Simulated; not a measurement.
# Zr4NbP4: one candidate of a structure search, part 3 of 4

Aim: relax a trial structure of Zr4NbP4 and see where it ends.

DFT PBE, scalar-relativistic, plane waves, PAW.

### 4 Spin check on a coarse mesh

input.yaml reads:

```yaml
crystal:
  lattice:
    - [6.3609148765, 0.0, 0.0]
    - [-3.1804574383, 5.5087138744, 0.0]
    - [0.0, 0.0, 9.6391615538]
  atoms:
    - { symbol: Zr, position: [0.5, 0.0, 0.5], spin: 1.0 }
    - { symbol: Zr, position: [0.0, 0.5, 0.5], spin: 1.0 }
    - { symbol: Zr, position: [0.5, 0.5, 0.5], spin: 1.0 }
    - { symbol: Zr, position: [0.0, 0.0, 0.5], spin: 1.0 }
    - { symbol: Nb, position: [0.0, 0.0, 0.0], spin: 1.0 }
    - { symbol: P, position: [0.3333333333, 0.6666666667, 0.3138168176] }
    - { symbol: P, position: [0.6666666667, 0.3333333333, 0.6861831824] }
    - { symbol: P, position: [0.0, 0.0, 0.2425249522] }
    - { symbol: P, position: [0.0, 0.0, 0.7574750478] }
basis:
  ecutwfc: 420
kpoints:
  mp_grid: { grid: [3, 3, 2] }
hamiltonian:
  xc: pbe
scf:
  occupations: { method: gaussian, width: 0.1 }
  lower_state_search: "off"
output:
  forces: true
  stress: true
  eigenvalues: true
  populations: true
magnetization:
  spin_polarized: true
```

Command:

```sh
dft run input.yaml --threads 1 --pin off --max-ram 2560MiB --backend cpu --events-out ev --progress --plain --runs-dir out
```

The program printed (excerpt; [...] marks lines left out):

```text
[...]
SCF converged after 25 iterations
Magnetization: 2.7860 μB (41.8930 up, 39.1070 down)
Absolute magnetization: 3.2277 μB (∫|ρ↑−ρ↓|, with the PAW one-centre terms)
Spin contamination: 0.1604 ħ² per cell (⟨S²⟩ above its minimum at these occupations)
[...]
Free energy (F): -24303.329926 eV
[...]
E sigma→0 (E₀):  -24303.275435 eV
Entropy (-TS):   -0.108982 eV (-12.109 meV/atom)
Fermi energy:    4.321503 eV
[...]
--- Band table (eV; the first three rows and the last of 12) ---
[...]
--- Löwdin populations: 9 sites ---
  site symbol       q [e]    m [muB]
     0     Zr     11.6433     0.1206
     1     Zr     11.6433     0.1206
     2     Zr     11.6433     0.1206
     3     Zr     11.8031     0.2195
     4     Nb     12.5187     2.4335
     5      P      5.3272    -0.0314
     6      P      5.3272    -0.0314
     7      P      5.3371    -0.1081
     8      P      5.3371    -0.1081
  spilling = 0.005181 (of n_electrons = 81.000000)
```

Wall time 20 s (1 thread of Intel Xeon 6975P-C (Granite Rapids), shared host); peak memory 0.75 GiB.

By site:

| atom | moment in the atom's sphere (μB) | Löwdin electrons |
| --- | --- | --- |
| Zr1 | 0.05 | 11.64 |
| Zr2 | 0.05 | 11.64 |
| Zr3 | 0.05 | 11.64 |
| Zr4 | 0.09 | 11.80 |
| Nb5 | 1.19 | 12.52 |
| P6 | -0.02 | 5.33 |
| P7 | -0.02 | 5.33 |
| P8 | -0.05 | 5.34 |
| P9 | -0.05 | 5.34 |

The Löwdin counts miss 0.42 of the 81 electrons, which the atomic orbitals do not span, so they are no charges.

The same cell is solved with trial moments on Nb and Zr. The largest site moment that stays is 1.19 μB and the cell's total 2.79 μB. The workflow keeps spin only above 0.25 μB on a site, so spin is kept from here on.

### 5 Relaxation on the finer mesh

The end of the coarse run is made exact in the group found at a tolerance of 0.06 Å and reduced to its primitive cell.

input.yaml reads:

```yaml
crystal:
  lattice:
    - [6.3609148765, 0.0, 0.0]
    - [-3.1804574383, 5.5087138744, 0.0]
    - [0.0, 0.0, 9.6391615538]
  atoms:
    - { symbol: Zr, position: [0.5, 0.0, 0.5] }
    - { symbol: Zr, position: [0.0, 0.5, 0.5] }
    - { symbol: Zr, position: [0.5, 0.5, 0.5] }
    - { symbol: Zr, position: [0.0, 0.0, 0.5] }
    - { symbol: Nb, position: [0.0, 0.0, 0.0], spin: 1.3 }
    - { symbol: P, position: [0.3333333333, 0.6666666667, 0.3138168176] }
    - { symbol: P, position: [0.6666666667, 0.3333333333, 0.6861831824] }
    - { symbol: P, position: [0.0, 0.0, 0.2425249522] }
    - { symbol: P, position: [0.0, 0.0, 0.7574750478] }
basis:
  ecutwfc: 420
kpoints:
  mp_grid: { grid: [6, 6, 4] }
hamiltonian:
  xc: pbe
scf:
  occupations: { method: gaussian, width: 0.1 }
output:
  forces: true
  stress: true
  eigenvalues: true
  populations: true
  write_density: true
  write_potential: true
  elf: true
  volumetric_format: npy
magnetization:
  spin_polarized: true
relax:
  adjacent_minimum: "off"
  f_tol: 0.01
  max_steps: 80
  cell: { stress_tol: 0.05 }
```

Command:

```sh
dft run input.yaml --threads 1 --pin off --max-ram 2560MiB --backend cpu --events-out ev --progress --plain --runs-dir out
```

The program printed:

```text
Warning: RAYON_NUM_THREADS=1 ignored (pool sized by the plan → 1); use --threads N
[... 10 set-up lines as earlier in the session ...]
Crystal: 9 atoms, lattice volume = 337.761 Å³
Basis set: ecut = 420 eV, 6657 PW (Γ), exchange–correlation on 90×90×144 points (8 copies of the dense FFT grid, shifted against one another)
Bands: 51, of which v1, the nominal top of the filled ones, is band 41 counted from 1 (40 counted from 0)
[... 1 set-up line as earlier in the session ...]
Space group: P-3m1 (ITA 164), of the structure as read, at distance tolerance 7.0e-5 Å
Magnetic group: BNS 164.85 (UNI 1315), of the structure as read, at distance tolerance 7.0e-5 Å
k-points: 24 of 144
[... 7 set-up lines as earlier in the session ...]
Initial density: superposition of atomic densities (chi_scale 0.1, normalization cell, long waves kept (reshape's long-wave potential 0.52 eV rms))
Starting moments: Σ|m| = 1.3 μB on 1 of 9 sites
[... 2 set-up lines as earlier in the session ...]
SCF iter   1: F=—  HF=-24318.179414 eV  |F-HF|=—  |Δ(HF+E_count)|=         —  Δρ=5.16e-2 (↑5.16e-2 ↓4.12e-2)  dr2=2.60e2  dr2_m=2.44e-1  M=0.322 μB ∫|m|=0.400 μB  β_m=0.30  ethr=3.10e-3  ⟨swp⟩=9.4  Hψ=11008  notcnv=0
Mixer restart at iter 1: flushing history
preconditioner: auto → none  [metal: Δε(μ)=0.018 eV  Ē_g=4.512 eV  σ=0.100 eV  W_gap=0.10  n_scr=54 (ndim 8)  ℏωp=12.9 eV  f_vac=0.180  D(μ)=8.99/eV (n_scr^D=54)  sad-step TF]
SCF iter   2: F=—  HF=-24310.499135 eV  |F-HF|=—  |Δ(HF+E_count)|=    7.68e0  Δρ=2.91e-2 (↑2.91e-2 ↓2.28e-2)  dr2=7.91e1  dr2_m=6.37e-2  M=0.533 μB ∫|m|=0.613 μB  β_m=0.34  ethr=3.10e-3  ⟨swp⟩=4.6  Hψ=6560  notcnv=0  defer=131
SCF iter   3: F=—  HF=-24300.115332 eV  |F-HF|=—  |Δ(HF+E_count)|=    1.04e1  Δρ=2.75e-2 (↑2.75e-2 ↓2.21e-2)  dr2=2.16e1  dr2_m=2.11e-1  M=0.979 μB ∫|m|=1.092 μB  β_m=0.33  ethr=3.10e-3  ⟨swp⟩=6.3  Hψ=10999  notcnv=0  defer=123
SCF iter   4: F=—  HF=-24302.227992 eV  |F-HF|=—  |Δ(HF+E_count)|=    2.11e0  Δρ=8.63e-3 (↑8.63e-3 ↓8.12e-3)  dr2=2.29e0  dr2_m=6.48e-2  M=1.265 μB ∫|m|=1.301 μB  β_m=0.35  ethr=3.10e-3  ⟨swp⟩=4.6  Hψ=6794  notcnv=0  defer=95
SCF iter   5: F=—  HF=-24303.030501 eV  |F-HF|=—  |Δ(HF+E_count)|=   8.03e-1  Δρ=5.57e-3 (↑5.46e-3 ↓5.57e-3)  dr2=7.73e-1  dr2_m=4.38e-2  M=1.487 μB ∫|m|=1.560 μB  β_m=0.31  ethr=2.82e-3  ⟨swp⟩=4.4  Hψ=4587  notcnv=0  defer=70
SCF iter   6: F=—  HF=-24303.092949 eV  |F-HF|=—  |Δ(HF+E_count)|=   6.24e-2  Δρ=4.36e-3 (↑3.78e-3 ↓4.36e-3)  dr2=1.67e-1  dr2_m=3.02e-2  M=1.535 μB ∫|m|=1.639 μB  β_m=0.45  ethr=9.54e-4  ⟨swp⟩=4.0  Hψ=3582  notcnv=0  defer=71
SCF iter   7: F=—  HF=-24303.362734 eV  |F-HF|=—  |Δ(HF+E_count)|=         —  Δρ=8.12e-3 (↑8.12e-3 ↓4.86e-3)  dr2=7.01e-1  dr2_m=9.42e-2  M=2.198 μB ∫|m|=2.487 μB  β_m=0.45  ethr=2.06e-4  ⟨swp⟩=3.7  Hψ=5148  notcnv=0  defer=72
SCF iter   8: F=—  HF=-24303.403000 eV  |F-HF|=—  |Δ(HF+E_count)|=   4.03e-2  Δρ=4.16e-3 (↑4.16e-3 ↓4.00e-3)  dr2=7.62e-1  dr2_m=1.30e-2  M=2.185 μB ∫|m|=2.524 μB  β_m=0.39  ethr=2.06e-4  ⟨swp⟩=4.8  Hψ=5887  notcnv=0  defer=89
SCF iter   9: F=—  HF=-24303.328602 eV  |F-HF|=—  |Δ(HF+E_count)|=   7.44e-2  Δρ=3.13e-3 (↑3.13e-3 ↓1.88e-3)  dr2=7.47e-2  dr2_m=1.50e-2  M=2.223 μB ∫|m|=2.633 μB  β_m=0.42  ethr=2.06e-4  ⟨swp⟩=2.9  Hψ=3978  notcnv=0  defer=88
SCF iter  10: F=—  HF=-24303.327523 eV  |F-HF|=—  |Δ(HF+E_count)|=   1.08e-3  Δρ=1.01e-3 (↑8.50e-4 ↓1.01e-3)  dr2=2.76e-3  dr2_m=2.31e-3  M=2.162 μB ∫|m|=2.656 μB  β_m=0.48  ethr=9.22e-5  ⟨swp⟩=2.0  Hψ=2929  notcnv=0  defer=88
SCF iter  11: F=—  HF=-24303.329413 eV  |F-HF|=—  |Δ(HF+E_count)|=   1.89e-3  Δρ=5.60e-4 (↑5.60e-4 ↓5.57e-4)  dr2=2.67e-4  dr2_m=9.07e-4  M=2.175 μB ∫|m|=2.720 μB  β_m=0.62  ethr=3.40e-6  ⟨swp⟩=3.0  Hψ=4687  notcnv=0  defer=91
SCF iter  12: F=—  HF=-24303.330696 eV  |F-HF|=—  |Δ(HF+E_count)|=         —  Δρ=2.44e-4 (↑2.44e-4 ↓2.09e-4)  dr2=4.54e-4  dr2_m=1.36e-4  M=2.168 μB ∫|m|=2.786 μB  β_m=0.62  ethr=3.29e-7  ⟨swp⟩=3.5  Hψ=5245  notcnv=0  defer=93
SCF iter  13: F=—  HF=-24303.330866 eV  |F-HF|=—  |Δ(HF+E_count)|=   1.69e-4  Δρ=1.16e-4 (↑1.16e-4 ↓9.21e-5)  dr2=3.34e-5  dr2_m=2.74e-5  M=2.177 μB ∫|m|=2.820 μB  β_m=0.78  ethr=3.29e-7  ⟨swp⟩=2.7  Hψ=4644  notcnv=0  defer=93
SCF iter  14: F=—  HF=-24303.330896 eV  |F-HF|=—  |Δ(HF+E_count)|=   3.02e-5  Δρ=1.73e-4 (↑1.73e-4 ↓3.96e-5)  dr2=9.01e-4  dr2_m=2.36e-5  M=2.171 μB ∫|m|=2.833 μB  β_m=0.78  ethr=4.12e-8  ⟨swp⟩=3.5  Hψ=5368  notcnv=0  defer=93
SCF iter  15: F=—  HF=-24303.330870 eV  |F-HF|=—  |Δ(HF+E_count)|=   2.56e-5  Δρ=3.82e-5 (↑3.82e-5 ↓1.92e-5)  dr2=1.28e-5  dr2_m=1.67e-6  M=2.179 μB ∫|m|=2.844 μB  β_m=0.69  ethr=4.12e-8  ⟨swp⟩=3.1  Hψ=4178  notcnv=0  defer=93
SCF iter  16: F=—  HF=-24303.330871 eV  |F-HF|=—  |Δ(HF+E_count)|=   6.79e-7  Δρ=1.34e-5 (↑1.34e-5 ↓1.08e-5)  dr2=3.28e-6  dr2_m=2.80e-7  M=2.180 μB ∫|m|=2.845 μB  β_m=0.60  ethr=1.58e-8  ⟨swp⟩=2.6  Hψ=3915  notcnv=0  defer=93
SCF iter  17: F=—  HF=-24303.330872 eV  |F-HF|=—  |Δ(HF+E_count)|=   5.26e-7  Δρ=7.33e-6 (↑6.11e-6 ↓7.33e-6)  dr2=6.10e-7  dr2_m=1.14e-7  M=2.180 μB ∫|m|=2.846 μB  β_m=0.59  ethr=4.05e-9  ⟨swp⟩=2.5  Hψ=3417  notcnv=0  defer=93
SCF iter  18: F=—  HF=-24303.330872 eV  |F-HF|=—  |Δ(HF+E_count)|=   3.32e-7  Δρ=3.96e-6 (↑3.96e-6 ↓3.33e-6)  dr2=5.77e-8  dr2_m=3.77e-8  M=2.180 μB ∫|m|=2.847 μB  β_m=0.72  ethr=7.53e-10  ⟨swp⟩=2.3  Hψ=3558  notcnv=0  defer=93
SCF iter  19: F=—  HF=-24303.330872 eV  |F-HF|=—  |Δ(HF+E_count)|=   1.22e-7  Δρ=1.96e-6 (↑1.78e-6 ↓1.96e-6)  dr2=4.76e-8  dr2_m=7.70e-9  M=2.181 μB ∫|m|=2.847 μB  β_m=0.67  ethr=7.12e-11  ⟨swp⟩=3.0  Hψ=4601  notcnv=0  defer=93
SCF iter  20: F=—  HF=-24303.330872 eV  |F-HF|=—  |Δ(HF+E_count)|=   4.60e-8  Δρ=3.75e-6 (↑3.75e-6 ↓1.30e-6)  dr2=4.09e-7  dr2_m=1.01e-8  M=2.181 μB ∫|m|=2.847 μB  β_m=0.47  ethr=5.87e-11  ⟨swp⟩=2.9  Hψ=4993  notcnv=0  defer=93  recentre
SCF iter  21: F=—  HF=-24303.330872 eV  |F-HF|=—  |Δ(HF+E_count)|=   1.91e-8  Δρ=1.12e-6 (↑1.12e-6 ↓1.07e-6)  dr2=2.28e-8  dr2_m=2.46e-9  M=2.181 μB ∫|m|=2.847 μB  β_m=0.49  ethr=5.87e-11  ⟨swp⟩=21.2  Hψ=20261  notcnv=0
SCF iter  22: F=-24303.330872 eV  HF=-24303.330872 eV  |F-HF|=8.95e-10  |Δ(HF+E_count)|=   7.03e-9  Δρ=4.74e-7 (↑4.74e-7 ↓3.63e-7)  dr2=1.75e-9  dr2_m=4.28e-10  M=2.181 μB ∫|m|=2.847 μB  ethr=2.81e-11  ⟨swp⟩=8.8  Hψ=13661  notcnv=0
SCF 1 converged in 22 iterations: F = -24303.330872 eV  dr2 = 1.75e-9
relax step   1: F+E_penalty+E_count = -24303.33087209 eV  Δ(F+E_penalty+E_count) = +0.000e0 eV  max|allowed force component| = 7.063e-1 eV/Å  Δτ_max = 0.0000 Å  P = +0.605 GPa  Ω = 337.761 Å³  (22 SCF iters, dr2 threshold 1.00e-7 eV, accepted)
[... 23 lines left out ...]
relax step   2: F+E_penalty+E_count = -24303.37571184 eV  Δ(F+E_penalty+E_count) = -4.484e-2 eV  max|allowed force component| = 9.600e-2 eV/Å  Δτ_max = 0.0450 Å  P = -0.179 GPa  Ω = 348.618 Å³  energy of the carried Pulay correction = -7.743e-4 eV  (15 SCF iters, dr2 threshold 9.00e-7 eV, accepted)
[... 20 lines left out ...]
relax step   3: F+E_penalty+E_count = -24303.37720507 eV  Δ(F+E_penalty+E_count) = -1.493e-3 eV  max|allowed force component| = 1.236e-1 eV/Å  Δτ_max = 0.0125 Å  P = +0.206 GPa  Ω = 345.672 Å³  energy of the carried Pulay correction = -5.666e-4 eV  (14 SCF iters, dr2 threshold 5.76e-7 eV, accepted)
[... 16 lines left out ...]
relax step   4: F+E_penalty+E_count = -24303.37901752 eV  Δ(F+E_penalty+E_count) = -1.812e-3 eV  max|allowed force component| = 1.039e-2 eV/Å  Δτ_max = 0.0075 Å  P = +0.009 GPa  Ω = 346.818 Å³  energy of the carried Pulay correction = -6.477e-4 eV  (12 SCF iters, dr2 threshold 9.00e-7 eV, accepted)
[... 17 lines left out ...]
relax step   5: F+E_penalty+E_count = -24303.37905776 eV  Δ(F+E_penalty+E_count) = -4.024e-5 eV  max|allowed force component| = 1.195e-3 eV/Å  Δτ_max = 0.0015 Å  P = -0.003 GPa  Ω = 346.678 Å³  energy of the carried Pulay correction = -6.378e-4 eV  (13 SCF iters, dr2 threshold 6.75e-9 eV, accepted)
[... 17 lines left out ...]
relax step   6: F+E_penalty+E_count = -24303.37975855 eV  Δ(F+E_penalty+E_count) = -7.008e-4 eV  max|allowed force component| = 1.235e-3 eV/Å  Δτ_max = 0.0000 Å  P = -0.000 GPa  Ω = 346.678 Å³  stress off target by 1.74e-4 GPa  SCF on the basis re-selected at this cell (its energy is not comparable with the rows above)  (12 SCF iters)
basis re-selected at this cell: Δ(F+E_penalty+E_count) = -7.008e-4 eV, ΔP = +0.003 GPa vs the last step (what re-selecting the basis moved, of the pressure what is left beyond the Pulay correction that the steps carried, after the strain that the cell walked since its last selection, with what the two solves' SCF thresholds leave and, on support functions, any second-order correction that the steps lacked; it is no measure of the basis error at this ecutwfc). This SCF's stress stands 1.74e-4 GPa from its target on what of the cell is left free (relax.cell.stress_tol is 5.00e-2 GPa) and its largest allowed force component is 1.24e-3 eV/Å (relax.f_tol is 1.00e-2 eV/Å): within both
SCF converged after 12 iterations
Magnetization: 2.4083 μB (41.7042 up, 39.2958 down)
Absolute magnetization: 3.1172 μB (∫|ρ↑−ρ↓|, with the PAW one-centre terms)
Spin contamination: 0.2878 ħ² per cell (⟨S²⟩ above its minimum at these occupations)
Per-site moments (μB) at R_I (Å): [(0.0048120761906471545, 1.0546981888996967), (0.004812076190647249, 1.0546981888996962), (0.004812076190647175, 1.0546981888996971), (0.021038134579944898, 1.0177580224131975), (1.3382398860810683, 0.9904932374924693), (-0.03204540048000206, 1.054698188899697), (-0.032045400480002074, 1.0546981888996962), (-0.06364204290205454, 0.9904932374924693), (-0.06364204290205505, 0.9904932374924702)]
Free energy (F): -24303.379759 eV
Harris-Foulkes:  -24303.379759 eV  (|F-HF|=1.46e-11)
Internal energy: -24303.289989 eV  (E = F + TS)
E sigma→0 (E₀):  -24303.334874 eV
Entropy (-TS):   -0.089769 eV (-9.974 meV/atom)
Fermi energy:    4.092409 eV
--- Per-component energies (eV) ---
  E_band       = -1123.619668
  E_kinetic    = 1993.841873
  E_local      = -9159.886415  (includes V_loc(G=0)·N_el)
  E_nonlocal   = 582.068315
  E_hartree    = 3562.049837
  E_xc         = -1055.875044
  E_vxc        = -1202.825920  (∫ρ·V_xc dr)
  E_paw        = -17168.525719  (= ΣΔE_a)
  E_vpaw       = -460.917323  (= ΣTr[D̂ρ^β])
  E_aug_tail   = 0.000118  (compensation charges beyond the density's cutoff)
  E_ewald      = -3056.962955
  E_smearing   = -0.089769  (= −TS)
  E_closure    = 0.000000  (closes the sum)
  Σ components = -24303.379759   (vs F -24303.379759, Δ=0.00e0)
--- Forces (eV/Å), atoms counted from 1 ---
  atom   1  Zr    -0.00000000    -0.00000000     0.00000000
  atom   2  Zr     0.00000000     0.00000000     0.00000000
  atom   3  Zr    -0.00000000     0.00000000     0.00000000
  atom   4  Zr     0.00000000     0.00000000     0.00000000
  atom   5  Nb     0.00000000    -0.00000000     0.00000000
  atom   6  P      0.00000000     0.00000000    -0.00013891
  atom   7  P     -0.00000000    -0.00000000     0.00013891
  atom   8  P      0.00000000     0.00000000     0.00123526
  atom   9  P     -0.00000000    -0.00000000    -0.00123526
  max |Σ_I F_I| component: 5.78e-19 eV/Å
--- Stress (GPa, compression-positive) ---
       -0.000046       0.000000      -0.000000
       -0.000000      -0.000046      -0.000000
       -0.000000      -0.000000      -0.000174
  P = ⅓ Tr σ = -0.0001 GPa (-0.001 kbar)
--- Band table (eV; the first three rows and the last of 48) ---
  k-point 0 ↑: bands = ["-51.2725", "-44.8867", "-44.8130", "-44.8130", "-44.4153", "-27.5480", "-27.5480", "-27.2946", "-23.2536", "-23.1772", "-23.1772", "-23.0390", "-22.9728", "-22.9728", "-22.7236", "-22.5493", "-22.5493", "-22.4799", "-22.3716", "-22.3716", "-5.7623", "-5.0580", "-4.7081", "-4.0046", "0.2166", "0.8886", "0.8952", "0.8952", "1.6881", "1.9803", "1.9803", "2.5901", "2.5901", "2.9006", "2.9683", "2.9683", "3.4339", "3.6576", "3.8408", "3.8408", "3.8869", "4.0708", "4.0708", "4.1684", "4.1684", "5.2415", "5.2415", "5.3285", "5.9762", "5.9762", "6.5144"]
[... 3 lines left out ...]
--- Relaxed structure (5 steps of the walk, 5 accepted, 1 SCFs on fresh bases) ---
  F+E_penalty+E_count = -24303.37975855 eV   max|allowed force component| = 1.235e-3 eV/Å   (the final SCF, on the basis selected at the relaxed cell)
  cell:  # Å, volume = 346.6779 Å³
    - [6.411884646510391, 2.9098852183485764e-11, -8.20913058607977e-34]
    - [-3.205942323280396, 5.552854989998854, 7.913127238007615e-34]
    - [-1.2439898579322583e-33, 6.664231381779956e-34, 9.736975805603235]
  atoms:
    - { symbol: Zr, position: [0.5, -6.000725206962702e-35, 0.49999999999999994] }
    - { symbol: Zr, position: [6.700294274416973e-35, 0.49999999999999994, 0.49999999999999994] }
    - { symbol: Zr, position: [0.5, 0.5, 0.49999999999999994] }
    - { symbol: Zr, position: [5.3348284578935035e-34, 5.89813742555096e-34, 0.49999999999999994] }
    - { symbol: Nb, position: [-2.9984870676838553e-34, -2.492626683681194e-34, 1.0295115178936058e-84] }
    - { symbol: P, position: [0.3333333333333333, 0.6666666666666666, 0.31884267342057543] }
    - { symbol: P, position: [0.6666666666666669, 0.3333333333333333, 0.6811573265794243] }
    - { symbol: P, position: [1.1602890120259519e-34, -1.2398389868319443e-34, 0.2466059046662805] }
    - { symbol: P, position: [-6.1833458977303494e-34, -2.201280707647983e-34, 0.7533940953337193] }
--- Löwdin populations: 9 sites ---
  site symbol       q [e]    m [muB]
     0     Zr     11.6322     0.0268
     1     Zr     11.6322     0.0268
     2     Zr     11.6322     0.0268
     3     Zr     11.7756     0.0599
     4     Nb     12.4968     2.6220
     5      P      5.3438    -0.0563
     6      P      5.3438    -0.0563
     7      P      5.3578    -0.1382
     8      P      5.3578    -0.1382
  spilling = 0.005281 (of n_electrons = 81.000000)
```

Run time: 6.1 min. Hardware: 1 thread of Intel Xeon 6975P-C (Granite Rapids), shared host; peak memory 1.1 GiB.

Relaxation path:

| step | E - E(step 1) (eV/cell) | largest force component (eV/Å) | pressure (GPa) | volume (Å³) |
| --- | --- | --- | --- | --- |
| 1 | 0.0000 | 0.7063 | 0.61 | 337.76 |
| 2 | -0.0448 | 0.0960 | -0.18 | 348.62 |
| 3 | -0.0463 | 0.1236 | 0.21 | 345.67 |
| 4 | -0.0481 | 0.0104 | 0.01 | 346.82 |
| 5 | -0.0482 | 0.0012 | 0.00 | 346.68 |
| 6 | -0.0489 | 0.0012 | 0.00 | 346.68 |

Step 1 is the start. Step 6 repeats the geometry before it on a plane-wave basis chosen anew for that cell, so its energy need not be comparable with the rows above.

|  | before | after | change |
| --- | --- | --- | --- |
| a (Å) | 6.361 | 6.412 | +0.8 % |
| b (Å) | 6.361 | 6.412 | +0.8 % |
| c (Å) | 9.639 | 9.737 | +1.0 % |
| volume (Å³/atom) | 37.53 | 38.52 | +2.6 % |
| shortest distance (Å) | 2.338 | 2.401 | +2.7 % |
| space group (0.01 Å) | P-3m1 | P-3m1 | same |

The run keeps the 12 symmetry operations of the start, so it could not have lowered the symmetry.

By site:

| atom | moment in the atom's sphere (μB) | Löwdin electrons |
| --- | --- | --- |
| Zr1 | 0.00 | 11.63 |
| Zr2 | 0.00 | 11.63 |
| Zr3 | 0.00 | 11.63 |
| Zr4 | 0.02 | 11.78 |
| Nb5 | 1.34 | 12.50 |
| P6 | -0.03 | 5.34 |
| P7 | -0.03 | 5.34 |
| P8 | -0.06 | 5.36 |
| P9 | -0.06 | 5.36 |

The Löwdin counts miss 0.43 of the 81 electrons, which the atomic orbitals do not span, so they are no charges.

Density in a lattice plane of the grid's cell (edges 6.41 and 9.74 Å, at 0.000 of the third edge), which holds Zr and Nb and P.

Ten even steps from '0' (0.00 e/Å³) to '9' (4.98 e/Å³):
```
8610000000000016
1100000000000001
1100000000000001
1110000000000011
0010000000000010
1100000000000001
1100000000000001
1100000010000001
7510001575100015
5830003767300038
7510001575100015
1100000010000001
1100000000000001
1100000000000001
0010000000000010
1110000000000011
1100000000000001
1100000000000001
8610000000000016
8930000000000039
```
Columns run along the first of these edges and rows up along the second, over one cell in 16 and 20 even steps from the bottom left corner. Atoms in the plane (fractional): Zr at (0.50, 0.50), Zr at (0.00, 0.50), Nb at (1.00, 0.00), P at (0.00, 0.25), P at (1.00, 0.75).

ELF in the same plane.

Ten even steps from '0' (0.01) to '9' (0.84):
```
8852210000012258
3322210000012223
9997410000014799
4898400010004898
0198300232003891
6998311232113899
9985310010013589
5311210353012113
9951315999513159
0782338707833287
9951315999513159
5311210353012113
9985310010013589
6998311232113899
0198300232003891
4898400010004898
9997410000014799
3322210000012223
8852210000012258
0783210000012387
```
Columns run along the first of these edges and rows up along the second, over one cell in 16 and 20 even steps from the bottom left corner. Atoms in the plane (fractional): Zr at (0.50, 0.50), Zr at (0.00, 0.50), Nb at (1.00, 0.00), P at (0.00, 0.25), P at (1.00, 0.75).

Both are smooth fields of the valence electrons: close to the nuclei they are not physical.

Spin density (up less down) in a lattice plane of the grid's cell (edges 6.41 and 9.74 Å, at 0.000 of the third edge), which holds Zr and Nb and P.

Ten even steps from '0' (-0.02 e/Å³) to '9' (0.44 e/Å³):
```
7642100000001246
2111000000000111
0000000000000000
0000000000000000
0000000000000000
0000000000000000
0000000000000000
0000000000000000
0000000000000000
0000000000000000
0000000000000000
0000000000000000
0000000000000000
0000000000000000
0000000000000000
0000000000000000
0000000000000000
2111000000000111
7642100000001246
9883100000001388
```
Columns run along the first of these edges and rows up along the second, over one cell in 16 and 20 even steps from the bottom left corner. Atoms in the plane (fractional): Zr at (0.50, 0.50), Zr at (0.00, 0.50), Nb at (1.00, 0.00), P at (0.00, 0.25), P at (1.00, 0.75).

The highest ELF values outside the cores: 0.93 beside P, off the lines to its neighbours, 1.1 Å from P; 0.90 in the shell around P, 0.8 Å from P; 0.70 between the atoms, 2.1 Å from Zr.

(Part 3 of 4 ends here.)
